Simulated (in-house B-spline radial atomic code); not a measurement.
# Lv¹⁰⁺: ionisation energy by several methods

One table from this session's results is given with a row withheld; the runs are named, their logs left out.

Method: non-relativistic, several functionals, spin-polarised, exact exchange averaged over the configuration; spherical all-electron atom at the radial basis limit. Code: in-house B-spline radial atomic code version 1.

## What is computed

```
element       : livermorium (Z = 116)
charge        : +10
electrons     : 106
configuration : [Rn] 5f14 6d5 7s1
nucleus       : point
```

The outer shells:

[Rn] 5f14 6d5 7s1
```
[Rn] core
5f [↑↓][↑↓][↑↓][↑↓][↑↓][↑↓][↑↓]
6d [↑ ][↑ ][↑ ][↑ ][↑ ]
7s [↑ ]
```

Where spins are not typed, each open shell is filled with up spins first.

The configuration is taken from the isoelectronic series, and need not be the lowest at this charge.

Set-up of the first run:

The run's settings:

```ini
Z = 116
electrons = 106.0
configuration = [Rn] 5f14 6d5 7s1
hamiltonian = nr
method = wb97x
spin_polarised = True
exact_exchange = averaged over the configuration
```

The run is started by

```
> python run_scf.py task.json out
```

task.json lists these runs, among others, and the program works through them in turn.

Among the steps run: ωB97X, a range-separated hybrid; B3LYP, a global hybrid; CAM-B3LYP, a range-separated hybrid; TPSSh, a global hybrid; LC-ωPBE, a range-separated hybrid.

One table of the session follows, with a row left open; its other results are not shown here.

```
   method  ΔSCF (eV)
    B3LYP          ?
    TPSSh     122.54
    ωB97X     121.55
CAM-B3LYP     123.02
  LC-ωPBE     122.80
```

Q: Estimate the row for B3LYP from the others.

As computed: ΔSCF (eV): 123.10. In the column «ΔSCF (eV)» it is the highest.

Caveats from the session: Relativistic terms that a run leaves out are large in so heavy an atom.

Cost: 5 timed runs behind this took 0.31 to 1.4 s of wall time each (median 1.4 s), on one thread (processor not recorded).
